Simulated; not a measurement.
# RbAl (element-swapped structure): how the settings move a relaxation

Question: which choices in the input matter for RbAl (element-swapped structure)?

Program: an electronic-structure code. Level of theory: reference: DFT PBE, plane waves, PAW, scalar-relativistic, no spin polarisation. These are calculated values, not measurements.

### 1 The system as given

It takes space group Pm-3m (No. 221, cubic). Conventional cell: a = 3.766 Å, b = 3.766 Å, c = 3.766 Å, α = 90.00°, β = 90.00°, γ = 90.00°. Around Rb (site symmetry m-3m) lie 8 Al at 3.26 Å. Al (site symmetry m-3m) is surrounded by 8 Rb at 3.26 Å.

Coordinates:

```xyz
2
Lattice="3.7656 0.0000 0.0000 0.0000 3.7656 0.0000 0.0000 0.0000 3.7656" Properties=species:S:1:pos:R:3 pbc="T T T"
Rb    1.8828    1.8828    1.8828
Al    0.0000    0.0000    0.0000
```

### 2 Reference

Input file input.yaml:

```yaml
crystal:
  lattice:
    - [3.765559, 0.0, 0.0]
    - [0.0, 3.765559, 0.0]
    - [0.0, 0.0, 3.765559]
  atoms:
    - { symbol: Rb, position: [0.5, 0.5, 0.5] }
    - { symbol: Al, position: [0.0, 0.0, 0.0] }
  symmetry: { tolerance: 0.0003 }
kpoints:
  mp_grid: { grid: [5, 5, 5], shift: [0, 0, 0] }
magnetization:
  spin_polarized: false
scf:
  occupations: { method: fermi_dirac }
hamiltonian:
  pseudopotentials: { kind: paw }
  xc: pbe
basis:
  ecutwfc: 420
output:
  forces: true
  stress: true
  eigenvalues: true
  write_density: true
  write_potential: true
  elf: true
  volumetric_format: npy
relax:
  max_steps: 40
  cell: {}
```

Started as:

```
$ dft run input.yaml --threads 1 --pin off --max-ram 2560MiB --backend cpu --events-out ev --progress --plain --runs-dir out
```

The log of the run, cut to the lines that bear on the results:

```text
Warning: RAYON_NUM_THREADS=1 ignored (pool sized by the plan → 1); use --threads N
[...]
Pseudopotentials: kind: paw
Pseudopotential: Rb, paw, valence charge 9, recommended cutoff 420 eV (normal), Rb.paw
Pseudopotential: Al, paw, valence charge 3, recommended cutoff 420 eV (normal), Al.paw
Functional definition: PBE
[...]
Crystal: 2 atoms, lattice volume = 53.393 Å³
Basis set: ecut = 420 eV, 1021 PW (Γ), exchange–correlation on 54×54×54 points (8 copies of the dense FFT grid, shifted against one another)
Bands: 10, of which v1, the nominal top of the filled ones, is band 6 counted from 1 (5 counted from 0)
Symmetry: 48 space group operations
Space group: Pm-3m (ITA 221), of the structure as read, at distance tolerance 1.1e-3 Å
k-points: 10 of 125
[...]
SCF iter   1: F=—  HF=-3802.994485 eV  |F-HF|=—  |Δ(HF+E_count)|=         —  Δρ=1.36e-3  dr2=1.99e-3  ethr=1.77e-3  ⟨swp⟩=6.4  Hψ=753  notcnv=0
[...]
relax step   1: F+E_penalty+E_count = -3802.99388386 eV  Δ(F+E_penalty+E_count) = +0.000e0 eV  max|allowed force component| = 3.221e-30 eV/Å  Δτ_max = 0.0000 Å  P = +10.378 GPa  Ω = 53.393 Å³  (6 SCF iters, dr2 threshold 1.00e-7 eV, accepted)
[...]
relax step   7: F+E_penalty+E_count = -3803.59927312 eV  Δ(F+E_penalty+E_count) = -2.857e-4 eV  max|allowed force component| = 5.276e-30 eV/Å  Δτ_max = 0.0000 Å  P = +0.012 GPa  Ω = 79.945 Å³  energy of the carried Pulay correction = -4.015e-5 eV  (4 SCF iters, dr2 threshold 3.72e-8 eV, accepted)
[...]
relax step   8: F+E_penalty+E_count = -3803.59931507 eV  Δ(F+E_penalty+E_count) = -4.195e-5 eV  max|allowed force component| = 4.191e-30 eV/Å  Δτ_max = 0.0000 Å  P = +0.012 GPa  Ω = 79.945 Å³  stress off target by 1.23e-2 GPa  SCF on the basis re-selected at this cell (its energy is not [...]
SCF converged after 4 iterations
Free energy (F): -3803.599315 eV
[...]
E sigma→0 (E₀):  -3803.564452 eV
Entropy (-TS):   -0.069726 eV (-34.863 meV/atom)
Fermi energy:    3.663829 eV
[...]
--- Forces (eV/Å), atoms counted from 1 ---
  atom   1  Rb     0.00000000     0.00000000    -0.00000000
  atom   2  Al     0.00000000     0.00000000    -0.00000000
[...]
--- Stress (GPa, compression-positive) ---
        0.012338      -0.000000      -0.000000
       -0.000000       0.012338      -0.000000
       -0.000000      -0.000000       0.012338
  P = ⅓ Tr σ = 0.0123 GPa (0.123 kbar)
--- Band table (eV; the first three rows and the last of 10) ---
  k-point 0: bands = ["-23.7080", "-7.7566", "-7.7566", "-7.7566", "-1.7025", "6.0715", "6.0715", "6.0715", "6.1876", "6.1876"]
[...]
--- Relaxed structure (6 steps of the walk, 6 accepted, 2 SCFs on fresh bases) ---
  F+E_penalty+E_count = -3803.59931507 eV   max|allowed force component| = 4.191e-30 eV/Å   (the final SCF, on the basis selected at the relaxed cell)
  cell:  # Å, volume = 79.9453 Å³
    - [4.307887631386399, -2.728400754548583e-34, -3.787662223961564e-33]
    - [5.440752092893941e-33, 4.307887631386399, 2.5679065925163143e-34]
    - [-2.8888949165808538e-33, 2.5679065925163143e-34, 4.307887631386399]
  atoms:
    - { symbol: Rb, position: [0.49999999999999994, 0.49999999999999994, 0.49999999999999994] }
    - { symbol: Al, position: [8.524320666986567e-34, 6.819456533595521e-35, -6.819456533589318e-35] }
```

It took 5.6 s on 1 thread of Arm Neoverse V1, shared host; peak memory 0.29 GiB.

### 3 Changing settings: ecutwfc 250 eV

Changes to input.yaml since step 2:

```diff
@@ -19,3 +19,3 @@
 basis:
-  ecutwfc: 420
+  ecutwfc: "250 eV"
 output:
@@ -24,6 +24,2 @@
   eigenvalues: true
-  write_density: true
-  write_potential: true
-  elf: true
-  volumetric_format: npy
 relax:
```

Started as:

```
$ dft run input.yaml --threads 1 --pin off --max-ram 2560MiB --backend cpu --events-out ev --progress --plain --runs-dir out
```

The log of the run, cut to the lines that bear on the results:

```text
Warning: basis.ecutwfc = 250 eV is below the records' recommended 420 eV, and the density's cutoff is lower with it unless basis.ecutrho_ratio is high enough to keep the records' density cutoff: compare with a run at a higher cutoff
Warning: RAYON_NUM_THREADS=1 ignored (pool sized by the plan → 1); use --threads N
[...]
Pseudopotentials: kind: paw
Pseudopotential: Rb, paw, valence charge 9, recommended cutoff 420 eV (normal), Rb.paw
Pseudopotential: Al, paw, valence charge 3, recommended cutoff 420 eV (normal), Al.paw
Functional definition: PBE
[...]
Crystal: 2 atoms, lattice volume = 53.393 Å³
Basis set: ecut = 250 eV, 461 PW (Γ), exchange–correlation on 40×40×40 points (8 copies of the dense FFT grid, shifted against one another)
Bands: 10, of which v1, the nominal top of the filled ones, is band 6 counted from 1 (5 counted from 0)
Symmetry: 48 space group operations
Space group: Pm-3m (ITA 221), of the structure as read, at distance tolerance 1.1e-3 Å
k-points: 10 of 125
[...]
--- Forces (eV/Å), atoms counted from 1 ---
  atom   1  Rb     0.00000000    -0.00000000     0.00000000
  atom   2  Al     0.00000000     0.00000000     0.00000000
[...]
--- Stress (GPa, compression-positive) ---
        0.029261       0.000000       0.000000
        0.000000       0.029261      -0.000000
        0.000000      -0.000000       0.029261
  P = ⅓ Tr σ = 0.0293 GPa (0.293 kbar)
--- Band table (eV; the first three rows and the last of 10) ---
  k-point 0: bands = ["-23.7389", "-7.7893", "-7.7893", "-7.7893", "-1.7362", "6.0660", "6.0660", "6.0660", "6.1597", "6.1597"]
[...]
--- Relaxed structure (8 steps of the walk, 8 accepted, 3 SCFs on fresh bases) ---
  F+E_penalty+E_count = -3803.52390782 eV   max|allowed force component| = 6.294e-30 eV/Å   (the final SCF, on the basis selected at the relaxed cell)
  cell:  # Å, volume = 80.3800 Å³
    - [4.315681198406916, 1.9259299443872355e-33, -2.182720603638867e-33]
    - [1.789509906659806e-33, 4.315681198406916, 0.0]
    - [-1.6691392851356043e-33, -1.2839532962581572e-34, 4.315681198406916]
  atoms:
    - { symbol: Rb, position: [0.5000000000000001, 0.5000000000000001, 0.5000000000000001] }
    - { symbol: Al, position: [2.7277826134367465e-34, 6.819456533591936e-35, -6.819456533586315e-35] }
```

Wall time 4.2 s (1 thread of Arm Neoverse V1, shared host); peak memory 0.26 GiB.

Changing the cutoff moves the energy by +37.7 meV/atom, and the final volume goes from 79.95 to 80.38 Å³. The lower cutoff gives the higher energy: the smaller basis describes the state less well. The log warns that the cutoff is under what these potentials recommend, so the shift is basis error. These settings are too coarse to quote as the system's properties.

### 4 Changing settings: starting moments, spin_polarized true

Changes to input.yaml since step 2:

```diff
@@ -6,4 +6,4 @@
   atoms:
-    - { symbol: Rb, position: [0.5, 0.5, 0.5] }
-    - { symbol: Al, position: [0.0, 0.0, 0.0] }
+    - { symbol: Rb, position: [0.5, 0.5, 0.5], spin: 0.2 }
+    - { symbol: Al, position: [0.0, 0.0, 0.0], spin: 0.2 }
   symmetry: { tolerance: 0.0003 }
@@ -12,3 +12,3 @@
 magnetization:
-  spin_polarized: false
+  spin_polarized: true
 scf:
```

Started as:

```
$ dft run input.yaml --threads 1 --pin off --max-ram 2560MiB --backend cpu --events-out ev --progress --plain --runs-dir out
```

The log of the run, cut to the lines that bear on the results:

```text
Warning: RAYON_NUM_THREADS=1 ignored (pool sized by the plan → 1); use --threads N
[...]
Pseudopotentials: kind: paw
Pseudopotential: Rb, paw, valence charge 9, recommended cutoff 420 eV (normal), Rb.paw
Pseudopotential: Al, paw, valence charge 3, recommended cutoff 420 eV (normal), Al.paw
Functional definition: PBE
[...]
Crystal: 2 atoms, lattice volume = 53.393 Å³
Basis set: ecut = 420 eV, 1021 PW (Γ), exchange–correlation on 54×54×54 points (8 copies of the dense FFT grid, shifted against one another)
Bands: 11, of which v1, the nominal top of the filled ones, is band 6 counted from 1 (5 counted from 0)
Symmetry: 48 space group operations
Space group: Pm-3m (ITA 221), of the structure as read, at distance tolerance 1.1e-3 Å
Magnetic group: BNS 221.92 (UNI 1594), of the structure as read, at distance tolerance 1.1e-3 Å
k-points: 10 of 125
[...]
Starting moments: Σ|m| = 0.4 μB on 2 of 2 sites
[...]
WARN: the starting moments were not kept: the SCF closed with an absolute magnetisation of 1.5e-6 μB, where they sum to 0.4 μB in size (2 sites). That is at most 0.1 of that sum. Measured as dr2_m measures the in/out step, that magnetisation stands 2.0e-13 eV from none, at or under the [...]
Fermi energy:    3.663829 eV
[...]
--- Forces (eV/Å), atoms counted from 1 ---
  atom   1  Rb     0.00000000     0.00000000     0.00000000
  atom   2  Al    -0.00000000     0.00000000    -0.00000000
[...]
--- Stress (GPa, compression-positive) ---
        0.012338       0.000000      -0.000000
        0.000000       0.012338       0.000000
       -0.000000       0.000000       0.012338
  P = ⅓ Tr σ = 0.0123 GPa (0.123 kbar)
--- Band table (eV; the first three rows and the last of 20) ---
  k-point 0 ↑: bands = ["-23.7080", "-7.7566", "-7.7566", "-7.7566", "-1.7025", "6.0715", "6.0715", "6.0715", "6.1876", "6.1876", "8.5602"]
[...]
--- Relaxed structure (6 steps of the walk, 6 accepted, 2 SCFs on fresh bases) ---
  F+E_penalty+E_count = -3803.59931507 eV   max|allowed force component| = 9.018e-31 eV/Å   (the final SCF, on the basis selected at the relaxed cell)
  cell:  # Å, volume = 79.9453 Å³
    - [4.307887714521357, -1.79753461476142e-33, -1.79753461476142e-33]
    - [-1.79753461476142e-33, 4.307887714521357, 2.5679065925163143e-34]
    - [-7.703719777548943e-34, 2.5679065925163143e-34, 4.307887714521357]
  atoms:
    - { symbol: Rb, position: [0.5, 0.5, 0.5] }
    - { symbol: Al, position: [9.547239147024165e-34, 2.0458369600769123e-34, 6.819456533591936e-35] }
```

Wall time 13 s (1 thread of Arm Neoverse V1, shared host); peak memory 0.29 GiB.

With the changed spin polarisation the energy stays within 0.5 meV/atom: no moment survives, so both runs end on the same non-magnetic state.

### 5 Changed: accuracy high

Changes to input.yaml since step 2:

```diff
@@ -31 +31,2 @@
   cell: {}
+accuracy: high
```

Started as:

```
$ dft run input.yaml --threads 1 --pin off --max-ram 2560MiB --backend cpu --events-out ev --progress --plain --runs-dir out
```

The log of the run, cut to the lines that bear on the results:

```text
Warning: RAYON_NUM_THREADS=1 ignored (pool sized by the plan → 1); use --threads N
[...]
Pseudopotentials: kind: paw
Pseudopotential: Rb, paw, valence charge 9, recommended cutoff 420 eV (normal), Rb.paw
Pseudopotential: Al, paw, valence charge 3, recommended cutoff 420 eV (normal), Al.paw
Functional definition: PBE
[...]
Crystal: 2 atoms, lattice volume = 53.393 Å³
Basis set: ecut = 420 eV, 1021 PW (Γ), exchange–correlation on 60×60×60 points (8 copies of the dense FFT grid, shifted against one another)
Bands: 10, of which v1, the nominal top of the filled ones, is band 6 counted from 1 (5 counted from 0)
Symmetry: 48 space group operations
Space group: Pm-3m (ITA 221), of the structure as read, at distance tolerance 1.1e-3 Å
k-points: 10 of 125
[...]
SCF iter   1: F=—  HF=-3802.994542 eV  |F-HF|=—  |Δ(HF+E_count)|=         —  Δρ=1.36e-3  dr2=1.99e-3  ethr=1.77e-3  ⟨swp⟩=6.4  Hψ=753  notcnv=0
[...]
  atom   2  Al    -0.00000000    -0.00000000    -0.00000000
[...]
--- Stress (GPa, compression-positive) ---
        0.012338       0.000000      -0.000000
        0.000000       0.012338       0.000000
       -0.000000       0.000000       0.012338
  P = ⅓ Tr σ = 0.0123 GPa (0.123 kbar)
--- Band table (eV; the first three rows and the last of 10) ---
  k-point 0: bands = ["-23.7080", "-7.7566", "-7.7566", "-7.7566", "-1.7025", "6.0715", "6.0715", "6.0715", "6.1876", "6.1876"]
[...]
--- Relaxed structure (6 steps of the walk, 6 accepted, 2 SCFs on fresh bases) ---
  F+E_penalty+E_count = -3803.59931508 eV   max|allowed force component| = 2.362e-30 eV/Å   (the final SCF, on the basis selected at the relaxed cell)
  cell:  # Å, volume = 79.9453 Å³
    - [4.307887677372012, -1.4283980420872e-33, 1.6049416203226963e-33]
    - [-4.814824860968084e-35, 4.307887677372012, 0.0]
    - [1.348150961071065e-33, 0.0, 4.307887677372012]
  atoms:
    - { symbol: Rb, position: [0.5, 0.5, 0.5] }
    - { symbol: Al, position: [9.547239147033884e-34, -3.7507010934738643e-34, -1.55056489656739e-47] }
```

Wall time 5.9 s (1 thread of Arm Neoverse V1, shared host); peak memory 0.3 GiB.

The changed input (accuracy level) leaves the energy the same to the digits printed.

### 6 Variant: xc rpbe

Changes to input.yaml since step 2:

```diff
@@ -17,3 +17,3 @@
   pseudopotentials: { kind: paw }
-  xc: pbe
+  xc: rpbe
 basis:
@@ -24,6 +24,2 @@
   eigenvalues: true
-  write_density: true
-  write_potential: true
-  elf: true
-  volumetric_format: npy
 relax:
```

Started as:

```
$ dft run input.yaml --threads 1 --pin off --max-ram 2560MiB --backend cpu --events-out ev --progress --plain --runs-dir out
```

The log of the run, cut to the lines that bear on the results:

```text
Warning: RAYON_NUM_THREADS=1 ignored (pool sized by the plan → 1); use --threads N
[...]
Pseudopotentials: kind: paw
Pseudopotential: Rb, paw, valence charge 9, recommended cutoff 420 eV (normal), Rb.paw
Pseudopotential: Al, paw, valence charge 3, recommended cutoff 420 eV (normal), Al.paw
Functional definition: RPBE
[...]
Crystal: 2 atoms, lattice volume = 53.393 Å³
Basis set: ecut = 420 eV, 1021 PW (Γ), exchange–correlation on 54×54×54 points (8 copies of the dense FFT grid, shifted against one another)
Bands: 10, of which v1, the nominal top of the filled ones, is band 6 counted from 1 (5 counted from 0)
Symmetry: 48 space group operations
Space group: Pm-3m (ITA 221), of the structure as read, at distance tolerance 1.1e-3 Å
k-points: 10 of 125
[...]
SCF iter   1: F=—  HF=-3812.444148 eV  |F-HF|=—  |Δ(HF+E_count)|=         —  Δρ=1.92e-3  dr2=1.97e-3  ethr=1.77e-3  ⟨swp⟩=6.4  Hψ=761  notcnv=0
[...]
  atom   2  Al     0.00000000     0.00000000    -0.00000000
[...]
--- Stress (GPa, compression-positive) ---
        0.022809      -0.000000      -0.000000
       -0.000000       0.022809      -0.000000
       -0.000000      -0.000000       0.022809
  P = ⅓ Tr σ = 0.0228 GPa (0.228 kbar)
--- Band table (eV; the first three rows and the last of 10) ---
  k-point 0: bands = ["-24.2180", "-8.2819", "-8.2819", "-8.2819", "-1.9328", "5.4705", "5.4705", "5.4705", "5.9083", "5.9083"]
[...]
--- Relaxed structure (6 steps of the walk, 6 accepted, 2 SCFs on fresh bases) ---
  F+E_penalty+E_count = -3813.25774674 eV   max|allowed force component| = 1.954e-30 eV/Å   (the final SCF, on the basis selected at the relaxed cell)
  cell:  # Å, volume = 86.8023 Å³
    - [4.427688878995496, 1.2398174016992827e-33, 3.402476235084116e-33]
    - [-3.803711640164791e-33, 4.427688878995496, 2.5679065925163143e-34]
    - [3.402476235084116e-33, 0.0, 4.427688878995496]
  atoms:
    - { symbol: Rb, position: [0.5, 0.5, 0.5] }
    - { symbol: Al, position: [5.114592400191156e-34, 2.0458369600758847e-34, -7.752824482836949e-48] }
```

Wall time 5.9 s (1 thread of Arm Neoverse V1, shared host); peak memory 0.29 GiB.

Total energies don't compare across a change of functional; the final volume goes from 79.95 to 86.80 Å³.

### 7 Side by side

```csv
run,ending,energy change,pressure (GPa),gap (eV),force (eV/Å),cycles,time
reference,converged,0,0.0,0.00,0.00,38,5.6 s
1: ecutwfc 250 eV,converged,+37.7 meV/atom,0.0,0.00,0.00,52,4.2 s
"2: starting moments, spin_polarized true",converged,0.0 meV/atom,0.0,0.00,0.00,60,13 s
3: accuracy high,converged,0.0 meV/atom,0.0,0.00,0.00,38,5.9 s
4: xc rpbe,converged,not comparable,0.0,0.00,0.00,41,5.9 s
```

Times don't compare one to one where runs were asked for different outputs or read a saved state (see the inputs); cycles may leave out searches for a lower state.

**Reading.** Of the converged runs whose energies compare with the reference's, «ecutwfc 250 eV» moves the energy most (+37.7 meV/atom). Run 1 ran under the cutoff that the potentials recommend, as the log warns, so basis error is mixed into its values.

The reference has limits of its own: its mesh is coarse for a cell with so small a gap or none.
